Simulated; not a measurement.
# Hf4N: a closer look at a trial structure, part 3 of 3

This session takes a relaxed cell of Hf4N and sets out to see whether it has a gap, which orbitals make up the states near it and how charge is shared, tighten the relaxation and compute its phonons.

DFT PBE, scalar-relativistic, plane waves, PAW.

## (5) Changed: occupations.width 0.01

Input file input.yaml:

```yaml
crystal:
  lattice:
    - [-2.2467195243, 2.2467195243, 4.6065095172]
    - [2.2467195243, -2.2467195243, 4.6065095172]
    - [2.2467195243, 2.2467195243, -4.6065095172]
  atoms:
    - { symbol: Hf, position: [0.0, 0.5, 0.5] }
    - { symbol: Hf, position: [0.5, 0.0, 0.5] }
    - { symbol: Hf, position: [0.2411298425, 0.2411298425, 0.0] }
    - { symbol: Hf, position: [0.7588701575, 0.7588701575, 0.0] }
    - { symbol: "N", position: [0.0, 0.0, 0.0] }
basis:
  ecutwfc: 420
kpoints:
  mp_grid: { grid: [12, 12, 12] }
hamiltonian:
  xc: pbe
scf:
  occupations: { method: fermi_dirac, width: 0.01 }
output:
  forces: true
  eigenvalues: true
  stress: true
```

Run with:

```console
$ dft run input.yaml --threads 1 --pin off --max-ram 3072MiB --backend cpu --events-out ev --progress --plain --runs-dir out
```

Standard output, cut to the lines that bear on the results:

```text
Warning: RAYON_NUM_THREADS=1 ignored (pool sized by the plan → 1); use --threads N
[...]
Pseudopotentials: kind: paw
Pseudopotential: Hf, paw, valence charge 26, recommended cutoff 420 eV (normal), Hf.paw
Pseudopotential: N, paw, valence charge 5, recommended cutoff 420 eV (normal), N.paw
Functional definition: PBE
[...]
Crystal: 5 atoms, lattice volume = 93.010 Å³
[...]
  atom   2  Hf     0.00000000     0.00000000    -0.00000000
  atom   3  Hf    -0.00000000     0.00000000     0.01717251
  atom   4  Hf    -0.00000000     0.00000000    -0.01717251
  atom   5  N     -0.00000000     0.00000000    -0.00000000
[...]
--- Stress (GPa, compression-positive) ---
       -0.153845      -0.000000       0.000000
       -0.000000      -0.153845       0.000000
        0.000000       0.000000      -0.298824
  P = ⅓ Tr σ = -0.2022 GPa (-2.022 kbar)
--- Band table (eV; the first three rows and the last of 163) ---
[...]
```

Wall time 65 s (1 thread of Arm Neoverse V2, shared host); peak memory 0.85 GiB.

```csv
run,ending,energy change,pressure (GPa),gap (eV),force (eV/Å),cycles,time
step 4,converged,0,0.0,0.00,0.00,49,8.2 min
variant,converged,0.0 meV/atom (σ→0),-0.2,0.00,0.02,9,65 s
```

Changing the smearing leaves the energy as it was (0.0 meV/atom).

## (6) Linear response at Γ

Input file input.yaml:

```yaml
crystal:
  lattice:
    - [-2.2467195243, 2.2467195243, 4.6065095172]
    - [2.2467195243, -2.2467195243, 4.6065095172]
    - [2.2467195243, 2.2467195243, -4.6065095172]
  atoms:
    - { symbol: Hf, position: [0.0, 0.5, 0.5] }
    - { symbol: Hf, position: [0.5, 0.0, 0.5] }
    - { symbol: Hf, position: [0.2411298425, 0.2411298425, 0.0] }
    - { symbol: Hf, position: [0.7588701575, 0.7588701575, 0.0] }
    - { symbol: "N", position: [0.0, 0.0, 0.0] }
basis:
  ecutwfc: 420
kpoints:
  mp_grid: { grid: [12, 12, 12] }
hamiltonian:
  xc: pbe
scf:
  occupations: { method: fermi_dirac, width: 0.15 }
output:
  eigenvalues: true
phonons:
  method: dfpt
  eigenvectors: true
```

Run with:

```console
$ dft run input.yaml --threads 1 --pin off --max-ram 3072MiB --backend cpu --events-out ev --progress --plain --runs-dir out
```

Standard output:

```text
Warning: RAYON_NUM_THREADS=1 ignored (pool sized by the plan → 1); use --threads N
band count auto-derived: 67 (N_el = 109.0; filled up to band 55; 66 by the electrons, moments and atoms)
zone centre: on kpoints.mp_grid the ground state, and the responses unless they are solved on pairs of k-points, stand on 280 of the mesh's 1728 k-points, reduced under 4 symmetry operations, with k and −k counted as one. Each operation leaves every solved displacement unchanged or reverses it
[... 9 set-up lines as earlier in the session ...]
Crystal: 5 atoms, lattice volume = 93.010 Å³
Basis set: ecut = 420 eV, 1831 PW (Γ), exchange–correlation on 80×80×80 points (8 copies of the dense FFT grid, shifted against one another)
Bands: 67, of which v1, the nominal top of the filled ones, is band 55 counted from 1 (54 counted from 0)
[... 1 set-up line as earlier in the session ...]
k-points: 280 of 1728 (irreducible under 4 space group operations, time reversal used)
[... 8 set-up lines as earlier in the session ...]
SCF iter   1: F=—  HF=-63273.119605 eV  |F-HF|=—  |Δ(HF+E_count)|=         —  Δρ=7.44e-3  dr2=9.18e-2  ethr=1.77e-3  ⟨swp⟩=4.5  Hψ=54423  notcnv=0
preconditioner: auto → Kerker (q_TF=auto, 2.801 Å⁻¹)  [metal: Δε(μ)=0.004 eV  Ē_g=17.755 eV  σ=0.150 eV  W_gap=0.01  n_scr=36 (ndim 8)  ℏωp=38.7 eV  f_vac=0.000  D(μ)=3.68/eV (n_scr^D=30)]
SCF iter   2: F=—  HF=-63273.106020 eV  |F-HF|=—  |Δ(HF+E_count)|=   1.36e-2  Δρ=3.49e-3  dr2=1.93e-2  ethr=8.43e-5  ⟨swp⟩=2.0  Hψ=23622  notcnv=0  defer=1
SCF iter   3: F=—  HF=-63273.102880 eV  |F-HF|=—  |Δ(HF+E_count)|=   3.14e-3  Δρ=1.47e-3  dr2=4.02e-3  ethr=1.77e-5  ⟨swp⟩=2.4  Hψ=23655  notcnv=0  defer=1
SCF iter   4: F=—  HF=-63273.102139 eV  |F-HF|=—  |Δ(HF+E_count)|=   7.41e-4  Δρ=6.84e-4  dr2=8.77e-4  ethr=3.69e-6  ⟨swp⟩=2.0  Hψ=29223  notcnv=0  defer=1
SCF iter   5: F=—  HF=-63273.101845 eV  |F-HF|=—  |Δ(HF+E_count)|=   2.94e-4  Δρ=3.14e-4  dr2=1.61e-4  ethr=8.04e-7  ⟨swp⟩=2.0  Hψ=29005  notcnv=0  defer=1
SCF iter   6: F=—  HF=-63273.101791 eV  |F-HF|=—  |Δ(HF+E_count)|=   5.36e-5  Δρ=8.47e-5  dr2=8.01e-6  ethr=1.48e-7  ⟨swp⟩=2.0  Hψ=29171  notcnv=0  defer=1
SCF iter   7: F=—  HF=-63273.101793 eV  |F-HF|=—  |Δ(HF+E_count)|=   1.99e-6  Δρ=2.80e-5  dr2=7.90e-7  ethr=7.35e-9  ⟨swp⟩=2.0  Hψ=33968  notcnv=0  defer=1
SCF iter   8: F=—  HF=-63273.101793 eV  |F-HF|=—  |Δ(HF+E_count)|=   2.16e-7  Δρ=1.78e-5  dr2=2.27e-7  ethr=7.25e-10  ⟨swp⟩=2.9  Hψ=36321  notcnv=0  defer=1
SCF iter   9: F=—  HF=-63273.101793 eV  |F-HF|=—  |Δ(HF+E_count)|=   5.04e-7  Δρ=5.92e-6  dr2=3.18e-8  ethr=2.08e-10  ⟨swp⟩=2.7  Hψ=34540  notcnv=0  defer=1
SCF iter  10: F=—  HF=-63273.101793 eV  |F-HF|=—  |Δ(HF+E_count)|=  6.11e-10  Δρ=1.98e-6  dr2=3.10e-9  ethr=2.91e-11  ⟨swp⟩=2.1  Hψ=33509  notcnv=0  defer=1
SCF iter  11: F=—  HF=-63273.101793 eV  |F-HF|=—  |Δ(HF+E_count)|=  7.28e-11  Δρ=8.08e-7  dr2=6.00e-10  ethr=2.84e-12  ⟨swp⟩=2.0  Hψ=30324  notcnv=0  defer=1
SCF iter  12: F=—  HF=-63273.101793 eV  |F-HF|=—  |Δ(HF+E_count)|=  8.00e-11  Δρ=2.16e-7  dr2=2.67e-11  ethr=1.00e-12  ⟨swp⟩=2.0  Hψ=28556  notcnv=0  defer=1
SCF iter  13: F=-63273.101793 eV  HF=-63273.101793 eV  |F-HF|=7.28e-12  |Δ(HF+E_count)|=  7.28e-12  Δρ=4.54e-8  dr2=2.10e-12  ethr=1.00e-12  ⟨swp⟩=9.1  Hψ=98532  notcnv=0
SCF 1 converged in 13 iterations: F = -63273.101793 eV  dr2 = 2.10e-12
DFPT response loops at Γ: preconditioner auto → Kerker (q_TF=auto, 2.801 Å⁻¹) (partly filled bands, converged f_vac=0.000); β = 1.00, the filter's whole step (`scf.mixing.beta` (0.50) is not read by the response loops under this deck's `scf.mixing.preconditioner`; to damp them name `kerker` or `kerker_dos`, under which they read `scf.mixing.beta`, and type it under 1.00, their step now; both keys bind the ground state too); Broyden in place of MSR1
the response loops of the zone centre start from zero, take more passes and end by a threshold: the memory limit or budget leaves too little room for the subspace of the ground state's own states beside the solves, or none could be made (phonons.method)
```

Wall time 18 min (1 thread of Arm Neoverse V2, shared host).

It was stopped at the time limit.

## (7) Outcome

The summary covers parts 1 to 3.

| quantity | value |
| --- | --- |
| gap | none (metal) |
| states at the Fermi level | 4.06 per eV per cell |
| Bader charges | Hf +0.35 to +0.67, N -2.05 e |

There is no gap at this level. Of the projected weight within 0.25 eV of the Fermi level, the largest part is Hf 5d (90 %). Charge transfer between the atoms is strong (Bader charges up to 2.0 e). These runs have no spin-orbit coupling; with Hf it would split and shift bands. The final runs have no spin polarisation, so no magnetic state was tried and one may lie lower.
